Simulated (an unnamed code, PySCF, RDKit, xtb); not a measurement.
# Solving GaSi2H4F, step by step, part 2 of 2

Given the formula GaSi2H4F and nothing else, which arrangement of the atoms is the most stable in the gas at 298.15 K, and what are its properties?

xtb, the unnamed code and PySCF; isolated molecules.

**10. Energies at the top level**

Single points at CCSD(T)/def2-SVP + MP2/def2-TZVPP - MP2/def2-SVP on the refined geometries decide the order.

c656a, CCSD(T)/def2-SVP:

Contents of input.yaml:

```yaml
crystal:
  periodic: [false, false, false]
  atoms:
    - {symbol: F, position_ang: [-0.217363, -1.121852, 2.946848]}
    - {symbol: Ga, position_ang: [0.913382, 2.826650, -0.932937]}
    - {symbol: Si, position_ang: [0.467415, 0.237358, 2.351360]}
    - {symbol: Si, position_ang: [-0.118619, 0.686972, 0.138030]}
    - {symbol: H, position_ang: [1.949581, 0.074086, 2.474796]}
    - {symbol: H, position_ang: [0.050356, 1.366431, 3.240152]}
    - {symbol: H, position_ang: [0.264595, -0.524222, -0.671489]}
    - {symbol: H, position_ang: [-1.622158, 0.765529, 0.089864]}
basis:
  gaussian: {orbitals: def2-SVP}
correlation: {method: ccsd_t, frozen_orbitals: {H: 0, F: 1, Si: 5, Ga: 9}}
```

On the command line:

```sh
dft run input.yaml --threads 2 --pin off --max-ram 4350MiB --events-out events.jsonl --progress --plain --runs-dir runs
```

What it wrote, cut to the lines that bear on the results:

```text
Warning: RAYON_NUM_THREADS=2 ignored (pool sized by the plan → 2); use --threads N
Functional definition: HF
  name "HF"
[...]
989 factors; integrals over basis functions are off by at most 1.1e-3 eV
[...]
mean field -70814.99382084 eV, -2602.4030227892 hartree, gradient 1.7e-6 eV, S^2 0.000000; 0 other end points of the search recorded, 0 dependent functions left out; unrestricted orbitals would lower it
20 core orbitals not correlated: weight in the atoms' cores, before any rotation towards them, 1.000 or more for the frozen orbitals, at most 0.000 for the correlated occupied ones
reference -70814.99382084 eV, -2602.4030227892 hartree; 16, 16 occupied and 66, 66 virtual orbitals, 989 factors
second order -15.48003198 eV of doubles, -0.00000000 eV of singles
cycle   1  -15.84861439 eV  change   -3.7e-1 eV  update   1.2e-1
[...]
cycle  10  -16.56149276 eV  change   -2.9e-5 eV  update   2.5e-5
perturbative correction -0.44256862 eV, -0.0162640968 hartree
Total energy: -70831.99788223 eV, -2603.0279105192 hartree
```

It took 4.2 s on 2 threads of Intel Xeon 6975P-C (Granite Rapids), shared host.

**11. c656a at MP2/def2-TZVPP**

input.yaml, as its differences from that of step 10:

```diff
@@ -12,3 +12,6 @@
 basis:
-  gaussian: {orbitals: def2-SVP}
-correlation: {method: ccsd_t, frozen_orbitals: {H: 0, F: 1, Si: 5, Ga: 9}}
+  gaussian:
+    orbitals: def2-TZVPP
+correlation:
+  method: mp2
+  frozen_orbitals: {H: 0, F: 1, Si: 5, Ga: 9}
```

On the command line:

```sh
dft run input.yaml --threads 2 --pin off --max-ram 4350MiB --events-out events.jsonl --progress --plain --runs-dir runs
```

What it wrote, cut to the lines that bear on the results:

```text
Warning: RAYON_NUM_THREADS=2 ignored (pool sized by the plan → 2); use --threads N
Functional definition: HF
  name "HF"
[...]
1322 factors; integrals over basis functions are off by at most 1.1e-3 eV
[...]
mean field -70830.99705585 eV, -2602.9911308285 hartree, gradient 2.4e-6 eV, S^2 0.000000; 0 other end points of the search recorded, 0 dependent functions left out; unrestricted orbitals would lower it
20 core orbitals not correlated: weight in the atoms' cores, before any rotation towards them, 1.000 or more for the frozen orbitals, at most 0.000 for the correlated occupied ones
reference -70830.99705585 eV, -2602.9911308285 hartree; 16, 16 occupied and 183, 183 virtual orbitals, 1322 factors
second order -18.83585670 eV of doubles, -0.00000000 eV of singles
Total energy: -70849.83291256 eV, -2603.6833357949 hartree
```

It took 3.6 s on 2 threads of Intel Xeon 6975P-C (Granite Rapids), shared host.

**12. c434b at CCSD(T)/def2-SVP**

Contents of input.yaml:

```yaml
crystal:
  periodic: [false, false, false]
  atoms:
    - {symbol: F, position_ang: [0.311570, 1.864668, 1.660754]}
    - {symbol: Ga, position_ang: [0.773088, 0.939126, -0.310976]}
    - {symbol: Si, position_ang: [0.199004, 0.284370, 2.365959]}
    - {symbol: Si, position_ang: [0.493646, -1.204709, 0.551485]}
    - {symbol: H, position_ang: [-1.111633, 0.325197, 3.082988]}
    - {symbol: H, position_ang: [1.280795, 0.302796, 3.396803]}
    - {symbol: H, position_ang: [-0.841036, -0.545821, 0.003937]}
    - {symbol: H, position_ang: [0.695577, 2.235639, -1.198330]}
basis:
  gaussian: {orbitals: def2-SVP}
correlation: {method: ccsd_t, frozen_orbitals: {H: 0, F: 1, Si: 5, Ga: 9}}
```

On the command line:

```sh
dft run input.yaml --threads 2 --pin off --max-ram 4350MiB --events-out events.jsonl --progress --plain --runs-dir runs
```

What it wrote, cut to the lines that bear on the results:

```text
Warning: RAYON_NUM_THREADS=2 ignored (pool sized by the plan → 2); use --threads N
Functional definition: HF
  name "HF"
[...]
988 factors; integrals over basis functions are off by at most 1.0e-3 eV
[...]
mean field -70813.94320692 eV, -2602.3644134397 hartree, gradient 1.3e-6 eV, S^2 0.000000; 0 other end points of the search recorded, 0 dependent functions left out
20 core orbitals not correlated: weight in the atoms' cores, before any rotation towards them, 1.000 or more for the frozen orbitals, at most 0.000 for the correlated occupied ones
reference -70813.94320692 eV, -2602.3644134397 hartree; 16, 16 occupied and 66, 66 virtual orbitals, 988 factors
second order -16.14150195 eV of doubles, -0.00000000 eV of singles
cycle   1  -16.27772032 eV  change   -1.4e-1 eV  update   1.2e-1
[...]
cycle  10  -16.97532022 eV  change    1.3e-5 eV  update   1.9e-5
perturbative correction -0.54298834 eV, -0.0199544535 hartree
Total energy: -70831.46151548 eV, -2603.0081994050 hartree
```

Run time: 3.9 s. Hardware: 2 threads of Intel Xeon 6975P-C (Granite Rapids), shared host.

For c656a the log finds that unrestricted Hartree-Fock orbitals lie lower, a sign to watch the closed-shell reference there.

**13. The ranking**

Energies in kcal/mol from c656a; G adds the thermal terms to the CCSD(T)/def2-SVP + MP2/def2-TZVPP - MP2/def2-SVP energy.

```
label                   SMILES     spin  PBE0-D3(BJ)/def2-SVP  HF/def2-SVP  MP2/def2-SVP  CCSD(T)/def2-SVP + MP2/def2-TZVPP - MP2/def2-SVP     G  share at equilibrium     T1
c656a        F[SiH2][SiH2][Ga]  singlet                   0.0          0.0           0.0                                               0.0   0.0               100.0 %  0.013
c434b  [F]1[SiH2][SiH][GaH]1 ‡  singlet                   9.4         24.2           9.0                                              12.5  12.2               < 0.1 %  0.015
c368c     [F][Ga][SiH][SiH3] ‡  singlet                  13.1         27.7          11.8                                              16.9  15.4               < 0.1 %  0.016
```

‡ marks the bonded skeleton alone, with all bonds drawn single: no Lewis structure was assigned that passes a check against the bond lengths.

Lowest found: c656a, `F[SiH2][SiH2][Ga]`, a singlet of point group Cs. Bond lengths: F1–Si3 1.634 Å, Ga2–Si4 2.606 Å, Si3–Si4 2.333 Å, Si3–H5 1.496 Å, Si3–H6 1.496 Å, Si4–H7 1.506 Å, Si4–H8 1.506 Å. Some angles: F1–Si3–Si4 113.6°, Ga2–Si4–Si3 116.7°, F1–Si3–H5 107.1°, F1–Si3–H6 107.1°, Si4–Si3–H5 110.4°, Si4–Si3–H6 110.4°, Ga2–Si4–H7 109.8°, Ga2–Si4–H8 109.8°, Si3–Si4–H7 106.9°, Si3–Si4–H8 106.9°.

```xyz
8

F    -0.2174   -1.1219    2.9468
Ga    0.9134    2.8266   -0.9329
Si    0.4674    0.2374    2.3514
Si   -0.1186    0.6870    0.1380
H     1.9496    0.0741    2.4748
H     0.0504    1.3664    3.2402
H     0.2646   -0.5242   -0.6715
H    -1.6222    0.7655    0.0899
```

**14. Density, orbitals and dipole (PBE0/def2-TZVPD)**

Contents of input.yaml:

```yaml
crystal:
  periodic: [false, false, false]
  atoms:
    - {symbol: F, position_ang: [-0.217363, -1.121852, 2.946848]}
    - {symbol: Ga, position_ang: [0.913382, 2.826650, -0.932937]}
    - {symbol: Si, position_ang: [0.467415, 0.237358, 2.351360]}
    - {symbol: Si, position_ang: [-0.118619, 0.686972, 0.138030]}
    - {symbol: H, position_ang: [1.949581, 0.074086, 2.474796]}
    - {symbol: H, position_ang: [0.050356, 1.366431, 3.240152]}
    - {symbol: H, position_ang: [0.264595, -0.524222, -0.671489]}
    - {symbol: H, position_ang: [-1.622158, 0.765529, 0.089864]}
basis:
  gaussian:
    orbitals: def2-TZVPD
hamiltonian:
  xc: {name: PBE0}
output: {forces: true, orbitals: {seedname: orbitals}}
```

On the command line:

```sh
dft run input.yaml --threads 2 --pin off --max-ram 4350MiB --events-out events.jsonl --progress --plain --runs-dir runs
```

What it wrote, cut to the lines that bear on the results:

```text
Warning: RAYON_NUM_THREADS=2 ignored (pool sized by the plan → 2); use --threads N
Functional definition: PBE0
  name "PBE0"
[...]
1417 factors; their error is unknown
[...]
mean field -70901.84456211 eV, -2605.5947286612 hartree, gradient 2.4e-5 eV, S^2 0.000000; 0 other end points of the search recorded, 0 dependent functions left out
[...]
reference -70901.84460554 eV, -2605.5947302573 hartree; 36, 36 occupied and 180, 180 virtual orbitals, 1417 factors
[...]
Atom 3 at    -0.118619     0.686972     0.138030 Å, force    -0.071555    -0.086932    -0.030185 eV/Å
Atom 4 at     1.949581     0.074086     2.474796 Å, force    -0.134266    -0.019461     0.028920 eV/Å
Atom 5 at     0.050356     1.366431     3.240152 Å, force     0.029193    -0.130455    -0.036921 eV/Å
Atom 6 at     0.264595    -0.524222    -0.671489 Å, force    -0.036081     0.095905     0.063287 eV/Å
Atom 7 at    -1.622158     0.765529     0.089864 Å, force     0.119984    -0.010933     0.000315 eV/Å
Dipole moment:     0.223574     0.571420    -0.412474 e Å
```

Wall time 4.8 s (2 threads of Intel Xeon 6975P-C (Granite Rapids), shared host); peak memory 0.69 GiB.

**15. Frequencies after a tight-binding relaxation (GFN2-xTB)**

Contents of start.xyz:

```xyz
8
c656a
F     -0.217363    -1.121852     2.946848
Ga     0.913382     2.826650    -0.932937
Si     0.467415     0.237358     2.351360
Si    -0.118619     0.686972     0.138030
H      1.949581     0.074086     2.474796
H      0.050356     1.366431     3.240152
H      0.264595    -0.524222    -0.671489
H     -1.622158     0.765529     0.089864
```

On the command line:

```sh
xtb start.xyz --gfn 2 --ohess tight
```

What it wrote, cut to the lines that bear on the results:

```text
[...]
         ::                     SUMMARY                     ::
         :::::::::::::::::::::::::::::::::::::::::::::::::::::
         :: total energy             -11.441742632371 Eh    ::
         :: gradient norm              0.000206215506 Eh/a0 ::
         :: HOMO-LUMO gap              2.356849436312 eV    ::
         ::.................................................::
         :: SCC energy               -11.489195782520 Eh    ::
         :: -> isotropic ES            0.030537060542 Eh    ::
         :: -> anisotropic ES          0.002790273005 Eh    ::
         :: -> anisotropic XC         -0.000517949747 Eh    ::
         :: -> dispersion             -0.006349394966 Eh    ::
         :: repulsion energy           0.047453150148 Eh    ::
         :: add. restraining           0.000000000000 Eh    ::
         :: total charge               0.000000000000 e     ::
         :::::::::::::::::::::::::::::::::::::::::::::::::::::
[...]
          | TOTAL ENERGY              -11.441742632372 Eh   |
          | TOTAL ENTHALPY            -11.401017655236 Eh   |
          | TOTAL FREE ENERGY         -11.442894169745 Eh   |
          | GRADIENT NORM               0.000206202723 Eh/α |
[...]
```

**16. Electronic excitations (TD-CAM-B3LYP/def2-SVPD)**

An in-house driver calls PySCF's response routines at TD-CAM-B3LYP/def2-SVPD; it has no typed input.

What it wrote:

```text
coarse grid: 35432 points
cycle   1  E = -2605.6444668451  dE = -6.353e-01  |g| = 6.279e-01  |ddm| = 2.954e+00
cycle   2  E = -2605.6135083238  dE =  3.096e-02  |g| = 8.536e-01  |ddm| = 1.372e+00
cycle   3  E = -2605.7214855644  dE = -1.080e-01  |g| = 6.547e-02  |ddm| = 6.028e-01
cycle   4  E = -2605.7222838480  dE = -7.983e-04  |g| = 3.783e-02  |ddm| = 1.329e-01
cycle   5  E = -2605.7225173644  dE = -2.335e-04  |g| = 5.289e-03  |ddm| = 5.079e-02
cycle   6  E = -2605.7225364197  dE = -1.906e-05  |g| = 1.439e-03  |ddm| = 1.974e-02
cycle   7  E = -2605.7225383906  dE = -1.971e-06  |g| = 4.271e-04  |ddm| = 7.070e-03
final grid: 70240 points
cycle   8  E = -2605.7225182779  dE = -2.179e-07  |g| = 2.931e-04  |ddm| = 2.179e-03
cycle   9  E = -2605.7225183195  dE = -4.160e-08  |g| = 2.478e-04  |ddm| = 8.334e-04
cycle  10  E = -2605.7225183347  dE = -1.519e-08  |g| = 6.360e-05  |ddm| = 3.170e-04
cycle  11  E = -2605.7225183391  dE = -4.446e-09  |g| = 3.557e-05  |ddm| = 2.058e-04
cycle  12  E = -2605.7225183409  dE = -1.784e-09  |g| = 1.058e-05  |ddm| = 1.666e-04
cycle  13  E = -2605.7225183410  dE = -1.146e-10  |g| = 4.884e-06  |ddm| = 2.744e-05
converged SCF energy = -2605.7225183410

Static polarisability (au): isotropic 104.626, principal 79.841 90.385 143.653

Singlet excitations
state   eV       nm        f      main configurations
  1   2.2477    551.6   0.00453   H->L 0.99
  2   2.3067    537.5   0.00781   H->L+1 0.99
  3   4.9012    253.0   0.27104   H->L+2 0.86
  4   5.2781    234.9   0.06849   H-1->L 0.85
  5   5.3530    231.6   0.00019   H-1->L+1 0.96
  6   5.6166    220.7   0.00888   H->L+5 0.95
  7   5.6402    219.8   0.16035   H->L+3 0.75
  8   5.8390    212.3   0.48403   H->L+4 0.85

Triplet excitations (Tamm-Dancoff, eV): 1.5479 1.6048 4.1455
```

The roots found:

```csv
excited state,energy (eV),strength
1,2.248,0.0045
2,2.307,0.0078
3,4.901,0.2710
4,5.278,0.0685
5,5.353,0.0002
6,5.617,0.0089
7,5.640,0.1603
8,5.839,0.4840
```

**17. NMR shieldings (GIAO PBE0/pcSseg-1)**

An in-house driver calls PySCF's response routines at GIAO PBE0/pcSseg-1; it has no typed input.

What it wrote:

```text
coarse grid: 35432 points
cycle   1  E = -2605.1857178922  dE = -6.128e-01  |g| = 1.007e+00  |ddm| = 2.702e+00
cycle   2  E = -2605.0738604038  dE =  1.119e-01  |g| = 1.324e+00  |ddm| = 1.915e+00
cycle   3  E = -2605.2883341019  dE = -2.145e-01  |g| = 1.620e-01  |ddm| = 1.150e+00
cycle   4  E = -2605.2916505419  dE = -3.316e-03  |g| = 6.636e-02  |ddm| = 1.427e-01
cycle   5  E = -2605.2921191971  dE = -4.687e-04  |g| = 4.728e-03  |ddm| = 4.437e-02
cycle   6  E = -2605.2921229789  dE = -3.782e-06  |g| = 1.400e-03  |ddm| = 7.589e-03
final grid: 70240 points
cycle   7  E = -2605.2921112796  dE = -1.482e-07  |g| = 1.383e-03  |ddm| = 3.506e-03
cycle   8  E = -2605.2921112597  dE =  1.990e-08  |g| = 1.553e-03  |ddm| = 3.090e-03
cycle   9  E = -2605.2921116797  dE = -4.200e-07  |g| = 1.856e-04  |ddm| = 1.441e-03
cycle  10  E = -2605.2921116851  dE = -5.364e-09  |g| = 2.373e-05  |ddm| = 1.782e-04
cycle  11  E = -2605.2921116852  dE = -1.028e-10  |g| = 6.310e-06  |ddm| = 2.797e-05
converged SCF energy = -2605.2921116852

GIAO shielding tensors (ppm)
atom      isotropic    diamagn.    paramagn.     s11        s22        s33       span
  0 F      418.681     468.246     -49.565    373.121    426.647    456.274     83.153
  1 Ga     416.083    2635.358   -2219.275   -758.340   -610.310   2616.898   3375.238
  2 Si     346.235     875.779    -529.544    244.855    339.168    454.683    209.829
  3 Si     465.187     881.223    -416.037    417.918    475.589    502.053     84.134
  4 H       25.605      27.556      -1.951     22.325     25.093     29.399      7.074
  5 H       25.606      27.217      -1.612     22.324     25.093     29.400      7.075
  6 H       28.211      29.002      -0.791     25.831     26.763     32.038      6.207
  7 H       28.210      28.971      -0.761     25.830     26.761     32.040      6.210
```

Isotropic shieldings, averaged over atoms that the bond graph makes equivalent (absolute, not shifts):

```
 atoms  shielding (ppm)
    F1            418.7
   Ga2            416.1
   Si3            346.2
   Si4            465.2
H5, H6            25.61
H7, H8            28.21
```

**18. The cation at the same geometry (PBE0/def2-TZVPD)**

input.yaml, as its differences from that of step 14:

```diff
@@ -1 +1,4 @@
+basis:
+  gaussian:
+    orbitals: def2-TZVPD
 crystal:
@@ -11,7 +14,7 @@
     - {symbol: H, position_ang: [-1.622158, 0.765529, 0.089864]}
-basis:
-  gaussian:
-    orbitals: def2-TZVPD
+total_charge: 1
+magnetization:
+  spin_polarized: true
+  initial_magnetization: 1
 hamiltonian:
   xc: {name: PBE0}
-output: {forces: true, orbitals: {seedname: orbitals}}
```

On the command line:

```sh
dft run input.yaml --threads 2 --pin off --max-ram 4350MiB --events-out events.jsonl --progress --plain --runs-dir runs
```

What it wrote, cut to the lines that bear on the results:

```text
Warning: RAYON_NUM_THREADS=2 ignored (pool sized by the plan → 2); use --threads N
Functional definition: PBE0
  name "PBE0"
[...]
1417 factors; their error is unknown
[...]
mean field -70894.10333354 eV, -2605.3102437585 hartree, gradient 3.9e-5 eV, S^2 0.759053; 0 other end points of the search recorded, 0 dependent functions left out
reference -70894.10337662 eV, -2605.3102453415 hartree; 36, 35 occupied and 180, 181 virtual orbitals, 1417 factors
Total energy: -70894.10337662 eV, -2605.3102453415 hartree
```

Wall time 6.9 s (2 threads of Intel Xeon 6975P-C (Granite Rapids), shared host); peak memory 0.88 GiB.

Difference from the parent: 7.74 eV.

**19. The anion at the same geometry (PBE0/def2-TZVPD)**

Contents of input.yaml:

```yaml
crystal:
  periodic: [false, false, false]
  atoms:
    - symbol: F
      position_ang: [-0.217363, -1.121852, 2.946848]
    - symbol: Ga
      position_ang: [0.913382, 2.826650, -0.932937]
    - symbol: Si
      position_ang: [0.467415, 0.237358, 2.351360]
    - symbol: Si
      position_ang: [-0.118619, 0.686972, 0.138030]
    - symbol: H
      position_ang: [1.949581, 0.074086, 2.474796]
    - symbol: H
      position_ang: [0.050356, 1.366431, 3.240152]
    - symbol: H
      position_ang: [0.264595, -0.524222, -0.671489]
    - symbol: H
      position_ang: [-1.622158, 0.765529, 0.089864]
basis:
  gaussian:
    orbitals: def2-TZVPD
total_charge: -1
magnetization:
  spin_polarized: true
  initial_magnetization: 1
hamiltonian:
  xc: {name: PBE0}
scf:
  lower_state_search: off
```

On the command line:

```sh
dft run input.yaml --threads 2 --pin off --max-ram 4350MiB --events-out events.jsonl --progress --plain --runs-dir runs
```

What it wrote, cut to the lines that bear on the results:

```text
Warning: RAYON_NUM_THREADS=2 ignored (pool sized by the plan → 2); use --threads N
Functional definition: PBE0
  name "PBE0"
[...]
1417 factors; their error is unknown
[...]
mean field -70902.77178421 eV, -2605.6288034448 hartree, gradient 1.3e-6 eV, S^2 0.754330; 0 other end points of the search recorded, 0 dependent functions left out
reference -70902.77183686 eV, -2605.6288053796 hartree; 37, 36 occupied and 179, 180 virtual orbitals, 1417 factors
Total energy: -70902.77183686 eV, -2605.6288053796 hartree
Checks for a lower state left out: stability, starts, cluster_reference, orbital_swaps, neighbouring_geometries, increment
```

It took 6.6 s on 2 threads of Intel Xeon 6975P-C (Granite Rapids), shared host; peak memory 0.78 GiB.

Parent less the species with the added electron: 0.93 eV.

**20. The triplet at the same geometry (PBE0/def2-TZVPD)**

Contents of input.yaml:

```yaml
crystal:
  periodic: [false, false, false]
  atoms:
    - {symbol: F, position_ang: [-0.217363, -1.121852, 2.946848]}
    - {symbol: Ga, position_ang: [0.913382, 2.826650, -0.932937]}
    - {symbol: Si, position_ang: [0.467415, 0.237358, 2.351360]}
    - {symbol: Si, position_ang: [-0.118619, 0.686972, 0.138030]}
    - {symbol: H, position_ang: [1.949581, 0.074086, 2.474796]}
    - {symbol: H, position_ang: [0.050356, 1.366431, 3.240152]}
    - {symbol: H, position_ang: [0.264595, -0.524222, -0.671489]}
    - {symbol: H, position_ang: [-1.622158, 0.765529, 0.089864]}
basis:
  gaussian:
    orbitals: def2-TZVPD
magnetization:
  spin_polarized: true
  initial_magnetization: 2
hamiltonian:
  xc: pbe0
```

On the command line:

```sh
dft run input.yaml --threads 2 --pin off --max-ram 4350MiB --events-out events.jsonl --progress --plain --runs-dir runs
```

What it wrote, cut to the lines that bear on the results:

```text
Warning: RAYON_NUM_THREADS=2 ignored (pool sized by the plan → 2); use --threads N
Functional definition: PBE0
  name "PBE0"
[...]
1417 factors; their error is unknown
[...]
mean field -70900.27759445 eV, -2605.5371436619 hartree, gradient 9.8e-6 eV, S^2 2.007985; 3 other end points of the search recorded, 0 dependent functions left out
reference -70900.27763733 eV, -2605.5371452378 hartree; 37, 35 occupied and 179, 181 virtual orbitals, 1417 factors
Total energy: -70900.27763733 eV, -2605.5371452378 hartree
```

Wall time 26 s (2 threads of Intel Xeon 6975P-C (Granite Rapids), shared host); peak memory 1.3 GiB.

It lies 1.57 eV above the singlet.

**21. What came out**

The summary covers parts 1 to 2.

| quantity | value |
| --- | --- |
| lowest structure found | F[SiH2][SiH2][Ga], singlet, Cs |
| next finalist | [F]1[SiH2][SiH][GaH]1 ‡, singlet, 12.2 kcal/mol higher in G |
| share at equilibrium, among the finalists | 100.0 % |
| funnel | 92 starts, 57 minima at GFN2-xTB, 20 screening runs, 3 rescued, 6 relaxed, 3 ranked |
| harmonic wavenumbers, lowest and highest (PBE0-D3(BJ)/def2-SVP) | 40 and 2222 cm⁻¹ |
| rotational constants, same geometry | 0.3302, 0.02464, 0.0233 cm⁻¹ |
| dipole moment (PBE0/def2-TZVPD) | 3.55 D |
| HOMO energy (PBE0/def2-TZVPD) | -5.95 eV |
| LUMO energy (PBE0/def2-TZVPD) | -2.45 eV |
| HOMO–LUMO gap (PBE0/def2-TZVPD) | 3.50 eV |
| lowest excitation (TD-CAM-B3LYP/def2-SVPD) | 2.25 eV (f = 0.005) |
| strongest of the states computed, same level | 5.84 eV (f = 0.484) |
| lowest triplet excitation, same level, Tamm-Dancoff | 1.55 eV |
| vertical ionisation energy | 7.74 eV |
| vertical electron affinity | 0.93 eV |
| vertical triplet less singlet | +1.57 eV |

What this shows: `F[SiH2][SiH2][Ga]` comes out lowest. Among the finalists first place is clear (12.2 kcal/mol); structures outside the list aren't covered. PBE0-D3(BJ)/def2-SVP, HF/def2-SVP and MP2/def2-SVP already put its bonding pattern lowest among the structures in one piece. 11 minima inside the window were never screened. Lowest found is not proven lowest: the search is finite, and each finalist counts with one conformer. Patterns outside the rules of the enumeration were met only by chance.

‡ marks the bonded skeleton alone, with all bonds drawn single: no Lewis structure was assigned that passes a check against the bond lengths.
